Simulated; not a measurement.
# Sr2Cl: a trial structure relaxed, part 3 of 4

Where does Sr2Cl go from the start given, anti-CaC2 type (I4/mmm, No. 139)?

DFT PBE, scalar-relativistic, plane waves, PAW. Earlier steps stand in the parts before.

## 4. Relaxing cell and atoms (candidate A)


The input, input.yaml:

```yaml
crystal:
  lattice:
    - [-1.9465502281, 1.9465502281, 7.477990843]
    - [1.9465502281, -1.9465502281, 7.477990843]
    - [1.9465502281, 1.9465502281, -7.477990843]
  atoms:
    - { symbol: Sr, position: [0.6463993085, 0.6463993085, 0.0] }
    - { symbol: Sr, position: [0.3536006915, 0.3536006915, 0.0] }
    - { symbol: Cl, position: [0.0, 0.0, 0.0] }
basis:
  ecutwfc: 420
kpoints:
  mp_grid: { grid: [16, 16, 16] }
hamiltonian:
  xc: pbe
scf:
  occupations: { method: gaussian, width: 0.1 }
output:
  forces: true
  stress: true
  eigenvalues: true
  write_density: true
  write_potential: true
  elf: true
  volumetric_format: npy
relax:
  adjacent_minimum: "off"
  f_tol: 0.01
  max_steps: 80
  cell: { stress_tol: 0.05 }
```

Command:

```sh
dft run input.yaml --threads 1 --pin off --max-ram 2560MiB --backend cpu --events-out ev --progress --plain --runs-dir out
```

Output:

```text
Warning: RAYON_NUM_THREADS=1 ignored (pool sized by the plan → 1); use --threads N
basis.fft_grid_basis auto: the FFT boxes are laid along the combinations [[1, -1, 0], [0, 1, 0], [1, 0, 1]] of the cell's own vectors, 5.506, 7.969 and 3.893 Å long. The dense box has 40×54×27 points. Along the cell's own vectors, as sized, it would have 54×54×54, 2.70 times as many. Of the 16 symmetry operations that the crystal satisfies within crystal.symmetry.tolerance (time reversal apart; of a slab, those that keep its plane) the dense box along the cell's own vectors carries 16, and the one as laid loses 14 of those. basis.fft_grid_basis: typed keeps the cell's own vectors: state it where this run's energies or levels are differenced outside the engine with another run's, or held beside a run that keeps those vectors. Those combinations have planes normal to reciprocal vector 3, as the cell's own vectors have. Each planar average written beside output.write_density, output.write_potential has a row for each plane of the box: 27. The volumetric files lie along those combinations, not along the cell's own vectors: a cube or XSF file states them, and fields.json those of NumPy files.
Engine: dft, aarch64-unknown-linux-gnu
Pseudopotentials: kind: paw
Pseudopotential: Sr, paw, valence charge 10, recommended cutoff 420 eV (normal), Sr.paw
Pseudopotential: Cl, paw, valence charge 7, recommended cutoff 420 eV (normal), Cl.paw
Functional definition: PBE
  parameter kappa = 0.804
  parameter beta = 0.06672455060314922
  exchange = pbe_x(kappa = kappa, mu = beta*pi^2/3)
  correlation = pbe_c(beta = beta)
Crystal: 3 atoms, lattice volume = 113.338 Å³
Basis set: ecut = 420 eV, 2213 PW (Γ), FFT grids on a1−a2, a2, a1+a3, exchange–correlation on 80×108×54 points (8 copies of the dense FFT grid, shifted against one another)
Bands: 18, of which v1, the nominal top of the filled ones, is band 14 counted from 1 (13 counted from 0)
Symmetry: 16 space group operations
Space group: I4/mmm (ITA 139), of the structure as read, at distance tolerance 4.8e-5 Å
k-points: 349 of 4096
Non-local potential: Sr, projectors of the file, l = 0: 3, l = 1: 2, l = 2: 2
Non-local potential: Cl, projectors of the file, l = 0: 2, l = 1: 2, l = 2: 2
PAW form: soft (Blöchl's): semilocal exchange-correlation on the pseudo side does not see the compensation charge
PAW one-centre angular grid: Sr, 110 points (default); XC on 64 Gauss nodes
PAW one-centre angular grid: Cl, 110 points (default); XC on 64 Gauss nodes
Initial density: superposition of atomic densities (neutral atoms: chi_scale 0, normalization atom), corrected by the library's trained network
Initial wavefunctions: pseudopotential atomic-orbital guess
Functional: x = pbe(κ = 0.804, μ = 0.2195149727645171), c = pbe(β = 0.06672455060314922)
SCF iter   1: F=—  HF=-8170.828851 eV  |F-HF|=—  |Δ(HF+E_count)|=         —  Δρ=3.40e-3  dr2=8.60e-2  ethr=1.77e-3  ⟨swp⟩=10.2  Hψ=42567  notcnv=0
preconditioner: auto → Kerker (q_TF=auto, 2.148 Å⁻¹)  [metal: Δε(μ)=0.008 eV  Ē_g=5.282 eV  σ=0.100 eV  W_gap=0.05  n_scr=20 (ndim 8)  ℏωp=10.5 eV  f_vac=0.000  D(μ)=2.43/eV (n_scr^D=12)]
SCF iter   2: F=—  HF=-8170.821630 eV  |F-HF|=—  |Δ(HF+E_count)|=   7.22e-3  Δρ=2.14e-3  dr2=4.61e-2  ethr=3.18e-4  ⟨swp⟩=1.1  Hψ=9161  notcnv=0  defer=1
SCF iter   3: F=—  HF=-8170.812605 eV  |F-HF|=—  |Δ(HF+E_count)|=   9.02e-3  Δρ=7.82e-4  dr2=7.26e-3  ethr=1.71e-4  ⟨swp⟩=2.0  Hψ=6780  notcnv=0  defer=2
SCF iter   4: F=—  HF=-8170.810883 eV  |F-HF|=—  |Δ(HF+E_count)|=   1.72e-3  Δρ=4.25e-4  dr2=6.28e-4  ethr=2.69e-5  ⟨swp⟩=2.2  Hψ=8513  notcnv=0  defer=16
SCF iter   5: F=—  HF=-8170.810837 eV  |F-HF|=—  |Δ(HF+E_count)|=   4.64e-5  Δρ=9.86e-5  dr2=1.83e-5  ethr=2.33e-6  ⟨swp⟩=2.3  Hψ=10952  notcnv=0  defer=24
SCF iter   6: F=—  HF=-8170.810844 eV  |F-HF|=—  |Δ(HF+E_count)|=   7.04e-6  Δρ=2.35e-5  dr2=8.74e-7  ethr=6.80e-8  ⟨swp⟩=2.4  Hψ=9667  notcnv=0  defer=24
SCF iter   7: F=—  HF=-8170.810845 eV  |F-HF|=—  |Δ(HF+E_count)|=   1.26e-6  Δρ=7.58e-6  dr2=1.21e-7  ethr=3.70e-10  ⟨swp⟩=14.4  Hψ=58676  notcnv=0
SCF iter   8: F=-8170.810845 eV  HF=-8170.810845 eV  |F-HF|=8.58e-9  |Δ(HF+E_count)|=   1.72e-7  Δρ=2.49e-6  dr2=1.45e-8  ethr=3.70e-10  ⟨swp⟩=10.8  Hψ=47566  notcnv=0
SCF 1 converged in 8 iterations: F = -8170.810845 eV  dr2 = 1.45e-8
relax step   1: F+E_penalty+E_count = -8170.81084531 eV  Δ(F+E_penalty+E_count) = +0.000e0 eV  max|allowed force component| = 4.556e-3 eV/Å  Δτ_max = 0.0000 Å  P = +0.112 GPa  Ω = 113.338 Å³  (8 SCF iters, dr2 threshold 1.00e-7 eV, accepted)
Crystal: 3 atoms, lattice volume = 113.702 Å³
Initial density: handed on by an earlier stage of this run
Initial wavefunctions: those handed on with the density
iter 1 solved again at ethr=2.51e-6 eV; its pass at ethr=3.10e-3 eV (dr2=6.78e-4 eV) is discarded
SCF iter   1: F=—  HF=-8170.811421 eV  |F-HF|=—  |Δ(HF+E_count)|=         —  Δρ=3.18e-4  dr2=6.42e-4  ethr=2.51e-6  ⟨swp⟩=2.5  Hψ=42314  notcnv=0
preconditioner: auto → Kerker (q_TF=auto, 2.147 Å⁻¹)  [metal: Δε(μ)=0.005 eV  Ē_g=5.427 eV  σ=0.100 eV  W_gap=0.03  n_scr=20 (ndim 8)  ℏωp=10.4 eV  f_vac=0.000  D(μ)=2.57/eV (n_scr^D=12)]
SCF iter   2: F=—  HF=-8170.811339 eV  |F-HF|=—  |Δ(HF+E_count)|=   8.23e-5  Δρ=1.80e-4  dr2=2.93e-4  ethr=2.38e-6  ⟨swp⟩=1.0  Hψ=6282  notcnv=0
SCF iter   3: F=—  HF=-8170.811270 eV  |F-HF|=—  |Δ(HF+E_count)|=   6.90e-5  Δρ=9.53e-5  dr2=7.34e-5  ethr=1.08e-6  ⟨swp⟩=1.8  Hψ=6657  notcnv=0
SCF iter   4: F=—  HF=-8170.811249 eV  |F-HF|=—  |Δ(HF+E_count)|=   2.06e-5  Δρ=4.39e-5  dr2=6.68e-6  ethr=2.72e-7  ⟨swp⟩=2.0  Hψ=7873  notcnv=0
SCF iter   5: F=—  HF=-8170.811248 eV  |F-HF|=—  |Δ(HF+E_count)|=   1.47e-6  Δρ=1.31e-5  dr2=4.95e-7  ethr=2.47e-8  ⟨swp⟩=2.0  Hψ=9009  notcnv=0
SCF iter   6: F=-8170.811248 eV  HF=-8170.811248 eV  |F-HF|=5.12e-9  |Δ(HF+E_count)|=   2.29e-8  Δρ=5.16e-6  dr2=6.05e-8  ethr=5.09e-10  ⟨swp⟩=11.8  Hψ=52235  notcnv=0
SCF 2 converged in 6 iterations: F = -8170.811248 eV  dr2 = 6.05e-8
relax step   2: F+E_penalty+E_count = -8170.81124768 eV  Δ(F+E_penalty+E_count) = -4.024e-4 eV  max|allowed force component| = 7.716e-3 eV/Å  Δτ_max = 0.0001 Å  P = +0.056 GPa  Ω = 113.702 Å³  energy of the carried Pulay correction = -4.831e-6 eV  (6 SCF iters, dr2 threshold 1.37e-7 eV, accepted)
Crystal: 3 atoms, lattice volume = 114.116 Å³
iter 1 solved again at ethr=2.13e-6 eV; its pass at ethr=3.10e-3 eV (dr2=5.76e-4 eV) is discarded
SCF iter   1: F=—  HF=-8170.811464 eV  |F-HF|=—  |Δ(HF+E_count)|=         —  Δρ=4.31e-4  dr2=5.07e-4  ethr=2.13e-6  ⟨swp⟩=3.0  Hψ=46503  notcnv=0
preconditioner: auto → Kerker (q_TF=auto, 2.146 Å⁻¹)  [metal: Δε(μ)=0.009 eV  Ē_g=5.408 eV  σ=0.100 eV  W_gap=0.05  n_scr=20 (ndim 8)  ℏωp=10.4 eV  f_vac=0.000  D(μ)=2.56/eV (n_scr^D=12)]
SCF iter   2: F=—  HF=-8170.811371 eV  |F-HF|=—  |Δ(HF+E_count)|=   9.24e-5  Δρ=2.41e-4  dr2=2.00e-4  ethr=1.88e-6  ⟨swp⟩=1.7  Hψ=6750  notcnv=0
SCF iter   3: F=—  HF=-8170.811324 eV  |F-HF|=—  |Δ(HF+E_count)|=   4.73e-5  Δρ=7.66e-5  dr2=3.95e-5  ethr=7.41e-7  ⟨swp⟩=2.0  Hψ=7090  notcnv=0
SCF iter   4: F=—  HF=-8170.811315 eV  |F-HF|=—  |Δ(HF+E_count)|=   9.22e-6  Δρ=3.02e-5  dr2=4.96e-6  ethr=1.46e-7  ⟨swp⟩=2.1  Hψ=7838  notcnv=0
SCF iter   5: F=—  HF=-8170.811311 eV  |F-HF|=—  |Δ(HF+E_count)|=   3.71e-6  Δρ=9.20e-6  dr2=2.86e-7  ethr=1.84e-8  ⟨swp⟩=2.4  Hψ=8346  notcnv=0
SCF iter   6: F=-8170.811311 eV  HF=-8170.811311 eV  |F-HF|=9.57e-9  |Δ(HF+E_count)|=   1.91e-8  Δρ=2.78e-6  dr2=2.03e-8  ethr=1.21e-10  ⟨swp⟩=9.2  Hψ=50792  notcnv=0
SCF 3 converged in 6 iterations: F = -8170.811311 eV  dr2 = 2.03e-8
relax step   3: F+E_penalty+E_count = -8170.81131093 eV  Δ(F+E_penalty+E_count) = -6.325e-5 eV  max|allowed force component| = 2.005e-2 eV/Å  Δτ_max = 0.0061 Å  P = +0.008 GPa  Ω = 114.116 Å³  energy of the carried Pulay correction = -1.035e-5 eV  (6 SCF iters, dr2 threshold 3.26e-8 eV, accepted)
Crystal: 3 atoms, lattice volume = 114.081 Å³
iter 1 solved again at ethr=2.15e-7 eV; its pass at ethr=3.10e-3 eV (dr2=5.81e-5 eV) is discarded
SCF iter   1: F=—  HF=-8170.811419 eV  |F-HF|=—  |Δ(HF+E_count)|=         —  Δρ=1.83e-4  dr2=8.70e-5  ethr=2.15e-7  ⟨swp⟩=3.6  Hψ=45243  notcnv=0
preconditioner: auto → Kerker (q_TF=auto, 2.146 Å⁻¹)  [metal: Δε(μ)=0.008 eV  Ē_g=5.396 eV  σ=0.100 eV  W_gap=0.05  n_scr=20 (ndim 8)  ℏωp=10.4 eV  f_vac=0.000  D(μ)=2.57/eV (n_scr^D=12)]
SCF iter   2: F=—  HF=-8170.811402 eV  |F-HF|=—  |Δ(HF+E_count)|=   1.66e-5  Δρ=1.07e-4  dr2=3.52e-5  ethr=2.15e-7  ⟨swp⟩=1.6  Hψ=8280  notcnv=0
SCF iter   3: F=—  HF=-8170.811397 eV  |F-HF|=—  |Δ(HF+E_count)|=   5.01e-6  Δρ=2.17e-5  dr2=1.84e-6  ethr=1.30e-7  ⟨swp⟩=2.5  Hψ=9897  notcnv=0
SCF iter   4: F=—  HF=-8170.811392 eV  |F-HF|=—  |Δ(HF+E_count)|=   4.76e-6  Δρ=6.60e-6  dr2=3.01e-7  ethr=6.81e-9  ⟨swp⟩=2.0  Hψ=8312  notcnv=0
SCF iter   5: F=—  HF=-8170.811392 eV  |F-HF|=—  |Δ(HF+E_count)|=   4.65e-8  Δρ=3.51e-6  dr2=6.30e-8  ethr=1.11e-9  ⟨swp⟩=2.0  Hψ=7060  notcnv=0
SCF iter   6: F=-8170.811392 eV  HF=-8170.811392 eV  |F-HF|=1.92e-9  |Δ(HF+E_count)|=   8.18e-9  Δρ=1.34e-6  dr2=7.12e-9  ethr=9.30e-11  ⟨swp⟩=10.5  Hψ=46450  notcnv=0
SCF 4 converged in 6 iterations: F = -8170.811392 eV  dr2 = 7.12e-9
relax step   4: F+E_penalty+E_count = -8170.81139228 eV  Δ(F+E_penalty+E_count) = -8.135e-5 eV  max|allowed force component| = 7.125e-4 eV/Å  Δτ_max = 0.0039 Å  P = +0.004 GPa  Ω = 114.081 Å³  energy of the carried Pulay correction = -9.871e-6 eV  (6 SCF iters, dr2 threshold 2.51e-8 eV, accepted)
Initial wavefunctions: pseudopotential atomic-orbital guess (no wavefunctions were taken with the density)
iter 1 solved again at ethr=6.40e-7 eV; its pass at ethr=3.10e-3 eV (dr2=1.73e-4 eV) is discarded
SCF iter   1: F=—  HF=-8170.811404 eV  |F-HF|=—  |Δ(HF+E_count)|=         —  Δρ=6.27e-6  dr2=1.30e-8  ethr=6.40e-7  ⟨swp⟩=3.5  Hψ=61901  notcnv=0
eigensolver tolerance schedule: the retry pair's looser diagonalisation over-reported the residual by 13288.01 of it (diagonalisation noise at an unbounded share of the residual, at the tolerance the schedule requests for it); recorded, not acted on — ethr = c·dr2/N_el stays at c = 1.0e-1
preconditioner: auto → Kerker (q_TF=auto, 2.146 Å⁻¹)  [metal: Δε(μ)=0.009 eV  Ē_g=5.398 eV  σ=0.100 eV  W_gap=0.05  n_scr=20 (ndim 8)  ℏωp=10.4 eV  f_vac=0.000  D(μ)=2.56/eV (n_scr^D=12)]
SCF iter   2: F=—  HF=-8170.811403 eV  |F-HF|=—  |Δ(HF+E_count)|=   1.69e-6  Δρ=3.37e-6  dr2=5.01e-9  ethr=4.81e-11  ⟨swp⟩=3.7  Hψ=16479  notcnv=0
SCF iter   3: F=—  HF=-8170.811403 eV  |F-HF|=—  |Δ(HF+E_count)|=   1.32e-7  Δρ=1.20e-6  dr2=2.41e-9  ethr=1.86e-11  ⟨swp⟩=1.8  Hψ=9074  notcnv=0
SCF iter   4: F=—  HF=-8170.811403 eV  |F-HF|=—  |Δ(HF+E_count)|=   1.09e-8  Δρ=6.19e-7  dr2=7.39e-10  ethr=8.94e-12  ⟨swp⟩=2.5  Hψ=9778  notcnv=0
SCF iter   5: F=—  HF=-8170.811403 eV  |F-HF|=—  |Δ(HF+E_count)|=   2.50e-9  Δρ=2.65e-7  dr2=1.56e-10  ethr=2.74e-12  ⟨swp⟩=2.6  Hψ=9579  notcnv=0
SCF iter   6: F=-8170.811403 eV  HF=-8170.811403 eV  |F-HF|=7.28e-12  |Δ(HF+E_count)|=  2.36e-11  Δρ=8.77e-8  dr2=1.87e-11  ethr=1.00e-12  ⟨swp⟩=6.1  Hψ=35699  notcnv=0
SCF 5 converged in 6 iterations: F = -8170.811403 eV  dr2 = 1.87e-11
relax step   5: F+E_penalty+E_count = -8170.81140270 eV  Δ(F+E_penalty+E_count) = -1.042e-5 eV  max|allowed force component| = 6.906e-4 eV/Å  Δτ_max = 0.0000 Å  P = +0.005 GPa  Ω = 114.081 Å³  stress off target by 6.74e-3 GPa  SCF on the basis re-selected at this cell (its energy is not comparable with the rows above)  (6 SCF iters)
basis re-selected at this cell: Δ(F+E_penalty+E_count) = -1.042e-5 eV, ΔP = +0.000 GPa vs the last step (what re-selecting the basis moved, of the pressure what is left beyond the Pulay correction that the steps carried, after the strain that the cell walked since its last selection, with what the two solves' SCF thresholds leave and, on support functions, any second-order correction that the steps lacked; it is no measure of the basis error at this ecutwfc). This SCF's stress stands 6.74e-3 GPa from its target on what of the cell is left free (relax.cell.stress_tol is 5.00e-2 GPa) and its largest allowed force component is 6.91e-4 eV/Å (relax.f_tol is 1.00e-2 eV/Å): within both
SCF converged after 6 iterations
Free energy (F): -8170.811403 eV
Harris-Foulkes:  -8170.811403 eV  (|F-HF|=7.28e-12)
Internal energy: -8170.798582 eV  (E = F + TS)
E sigma→0 (E₀):  -8170.804992 eV
Entropy (-TS):   -0.012821 eV (-4.274 meV/atom)
Fermi energy:    6.841374 eV
--- Per-component energies (eV) ---
  E_band       = -259.655772
  E_kinetic    = 645.662665
  E_local      = -1650.372602  (includes V_loc(G=0)·N_el)
  E_nonlocal   = 433.693095
  E_hartree    = 416.076942
  E_xc         = -451.286609
  E_vxc        = -442.784352  (∫ρ·V_xc dr)
  E_paw        = -6048.555609  (= ΣΔE_a)
  E_vpaw       = -78.008567  (= ΣTr[D̂ρ^β])
  E_aug_tail   = 0.000089  (compensation charges beyond the density's cutoff)
  E_ewald      = -1516.016552
  E_smearing   = -0.012821  (= −TS)
  E_closure    = 0.000000  (closes the sum)
  Σ components = -8170.811403   (vs F -8170.811403, Δ=0.00e0)
--- Forces (eV/Å), atoms counted from 1 ---
  atom   1  Sr     0.00000000    -0.00000000    -0.00069060
  atom   2  Sr    -0.00000000    -0.00000000     0.00069060
  atom   3  Cl     0.00000000     0.00000000     0.00000000
  max |Σ_I F_I| component: 3.47e-18 eV/Å
--- Stress (GPa, compression-positive) ---
        0.006737       0.000000      -0.000000
        0.000000       0.006737      -0.000000
       -0.000000      -0.000000       0.000173
  P = ⅓ Tr σ = 0.0045 GPa (0.045 kbar)
--- Band table (eV; the first three rows and the last of 349) ---
  k-point 0: bands = ["-30.0168", "-30.0026", "-12.1439", "-11.9215", "-11.9019", "-11.9019", "-11.8704", "-11.8704", "-10.3313", "0.8776", "1.8168", "1.8168", "3.7759", "6.6783", "7.3213", "7.6294", "7.6896", "8.9420"]
  k-point 1: bands = ["-30.0154", "-30.0016", "-12.1358", "-11.9311", "-11.9110", "-11.9004", "-11.8856", "-11.8786", "-10.3217", "0.9054", "1.7330", "1.7668", "3.9134", "6.7475", "7.3620", "7.7363", "7.7871", "8.8872"]
  k-point 2: bands = ["-30.0112", "-29.9988", "-12.1134", "-11.9534", "-11.9369", "-11.9262", "-11.9019", "-11.9008", "-10.2965", "0.9803", "1.5390", "1.6308", "4.2656", "6.9597", "7.4772", "8.0243", "8.0668", "8.7692"]
  k-point 348: bands = ["-30.0151", "-30.0043", "-12.0546", "-12.0201", "-11.9058", "-11.9058", "-11.8664", "-11.8664", "-10.3208", "0.7738", "1.8161", "1.8161", "4.6359", "5.5127", "7.0796", "7.2585", "8.0740", "9.5154"]
--- Relaxed structure (4 steps of the walk, 4 accepted, 1 SCFs on fresh bases) ---
  F+E_penalty+E_count = -8170.81140270 eV   max|allowed force component| = 6.906e-4 eV/Å   (the final SCF, on the basis selected at the relaxed cell)
  cell:  # Å, volume = 114.0809 Å³
    - [-1.9464583979585606, 1.9464583979585606, 7.527705220728687]
    - [1.9464583979585606, -1.9464583979585606, 7.527705220728687]
    - [1.9464583979585606, 1.9464583979585606, -7.527705220728687]
  atoms:
    - { symbol: Sr, position: [0.6465432457678498, 0.6465432457678498, -2.501985214123192e-34] }
    - { symbol: Sr, position: [0.3534567542321503, 0.3534567542321503, -1.789235415508361e-34] }
    - { symbol: Cl, position: [1.9331434432024654e-20, 1.9331434432024422e-20, 1.173632231369642e-34] }
```

It took 5.5 min on 1 thread of Arm Neoverse V1, shared host; peak memory 0.83 GiB.

Relaxation path:

| step | energy from step 1 (eV/cell) | largest force component (eV/Å) | pressure (GPa) | volume (Å³) |
| --- | --- | --- | --- | --- |
| 1 | 0.0000 | 0.0046 | 0.11 | 113.34 |
| 2 | -0.0004 | 0.0077 | 0.06 | 113.70 |
| 3 | -0.0005 | 0.0200 | 0.01 | 114.12 |
| 4 | -0.0005 | 0.0007 | 0.00 | 114.08 |
| 5 | -0.0006 | 0.0007 | 0.00 | 114.08 |

Step 1 is the start. Step 5 repeats the geometry before it on a plane-wave basis chosen anew for that cell, so its energy need not be comparable with the rows above.

Lengths and angles in the start's conventional setting:

|  | before | after | change |
| --- | --- | --- | --- |
| a (Å) | 3.893 | 3.893 | 0.0 % |
| b (Å) | 3.893 | 3.893 | 0.0 % |
| c (Å) | 14.956 | 15.055 | +0.7 % |
| volume (Å³/atom) | 37.78 | 38.03 | +0.7 % |
| shortest distance (Å) | 3.517 | 3.528 | +0.3 % |
| space group (0.01 Å) | I4/mmm | I4/mmm | same |

The run keeps the 16 symmetry operations of the start, so it could not have lowered the symmetry.

The maps below are laid out on this run's own conventional cell (a, b, c = 3.893, 3.893, 15.055 Å).

Density in a lattice plane of the grid's cell (edges 3.89 and 15.06 Å, at 0.000 of the third edge), which holds Sr and Cl.

Values in e/Å³, 12 rows by 6 columns:
```
 0.22  0.13  0.05  0.03  0.05  0.13
 0.04  0.05  0.05  0.06  0.05  0.05
 0.07  0.06  0.06  0.06  0.06  0.06
 2.34  1.74  0.14  0.06  0.14  1.74
 0.78  0.29  0.05  0.03  0.05  0.29
 0.01  0.02  0.03  0.04  0.03  0.02
 0.78  0.29  0.05  0.03  0.05  0.29
 2.34  1.74  0.14  0.06  0.14  1.74
 0.07  0.06  0.06  0.06  0.06  0.06
 0.04  0.05  0.05  0.06  0.05  0.05
 0.22  0.13  0.05  0.03  0.05  0.13
-0.27  1.54  0.19  0.04  0.19  1.54
```
Columns run along the first of these edges and rows up along the second, over one cell in 6 and 12 even steps from the bottom left corner. Atoms in the plane (fractional): Sr at (0.00, 0.65), Sr at (0.00, 0.35), Cl at (0.00, 0.00).

ELF in the same plane.

Ten even steps from ' ' (0.02) to '@' (0.86):
```
@@@@==  ==@@
--::      ::
----::..::--
**##**++**##
  ..**%%**..
@@**..++..**
  @@::..::@@
@@@@      @@
..          
            
..          
@@@@      @@
  @@::..::@@
@@**..++..**
  ..**%%**..
**##**++**##
----::..::--
--::      ::
@@@@==  ==@@
::@@##  ##@@
```
Columns run along the first of these edges and rows up along the second, over one cell in 6 and 20 even steps from the bottom left corner. Atoms in the plane (fractional): Sr at (0.00, 0.65), Sr at (0.00, 0.35), Cl at (0.00, 0.00).

Both are smooth fields of the valence electrons: close to the nuclei they are not physical.

Maxima of ELF outside the ion cores: 0.87 in the shell around Cl, 0.8 Å from Cl; 0.70 between the atoms, 2.5 Å from Sr.

## 5. Changed: basis.precision f64, mp_grid.grid [5, 5, 5], eigensolver.kind davidson, scf.algorithm direct_min

The input, input.yaml:

```yaml
crystal:
  lattice:
    - [-1.946458398, 1.946458398, 7.5277052207]
    - [1.946458398, -1.946458398, 7.5277052207]
    - [1.946458398, 1.946458398, -7.5277052207]
  atoms:
    - { symbol: Sr, position: [0.6465432458, 0.6465432458, 0.0] }
    - { symbol: Sr, position: [0.3534567542, 0.3534567542, 0.0] }
    - { symbol: Cl, position: [0.0, 0.0, 0.0] }
basis:
  ecutwfc: 420
  precision: f64
kpoints:
  mp_grid: { grid: [5, 5, 5] }
hamiltonian:
  xc: pbe
scf:
  occupations: { method: gaussian, width: 0.1 }
  eigensolver: { kind: davidson }
  algorithm: direct_min
output:
  forces: true
  eigenvalues: true
  stress: true
```

Command:

```sh
dft run input.yaml --threads 1 --pin off --max-ram 2560MiB --backend cpu --events-out ev --progress --plain --runs-dir out
```

Output, shortened:

```text
Warning: RAYON_NUM_THREADS=1 ignored (pool sized by the plan → 1); use --threads N
[...]
Pseudopotentials: kind: paw
Pseudopotential: Sr, paw, valence charge 10, recommended cutoff 420 eV (normal), Sr.paw
Pseudopotential: Cl, paw, valence charge 7, recommended cutoff 420 eV (normal), Cl.paw
Functional definition: PBE
[...]
Crystal: 3 atoms, lattice volume = 114.081 Å³
[...]
  atom   3  Cl     0.00000000     0.00000000     0.00000000
[...]
--- Stress (GPa, compression-positive) ---
       -0.181368      -0.000000       0.000000
       -0.000000      -0.181368       0.000000
        0.000000       0.000000       0.274449
  P = ⅓ Tr σ = -0.0294 GPa (-0.294 kbar)
--- Band table (eV; the first three rows and the last of 18) ---
  k-point 0: bands = ["-30.0178", "-30.0034", "-12.1486", "-11.9272", "-11.9014", "-11.9014", "-11.8697", "-11.8697", "-10.2976", "0.9109", "1.8502", "1.8502", "3.7555", "6.6725", "7.3124", "7.6479", "7.6933", "8.9298"]
[...]
```

Run time: 8.5 s. Hardware: 1 thread of Arm Neoverse V1, shared host; peak memory 0.34 GiB.

```tsv
run	ending	energy change	pressure (GPa)	gap (eV)	force (eV/Å)	cycles	time
step 4	converged	0	0.0	0.00	0.00	-	5.5 min
variant	converged	+7.1 meV/atom	0.0	0.00	0.02	5	8.5 s
```

Changing the arithmetic precision, k-point mesh and solver moves the energy by +7.1 meV/atom, and the largest force goes from 0.00 to 0.02 eV/Å. The energy is not variational in the mesh, so the sign tells nothing. Of the settings changed, the mesh is the one that moves energies this far. These settings are too coarse to quote as the system's properties.

(Continued in part 4 of 4.)
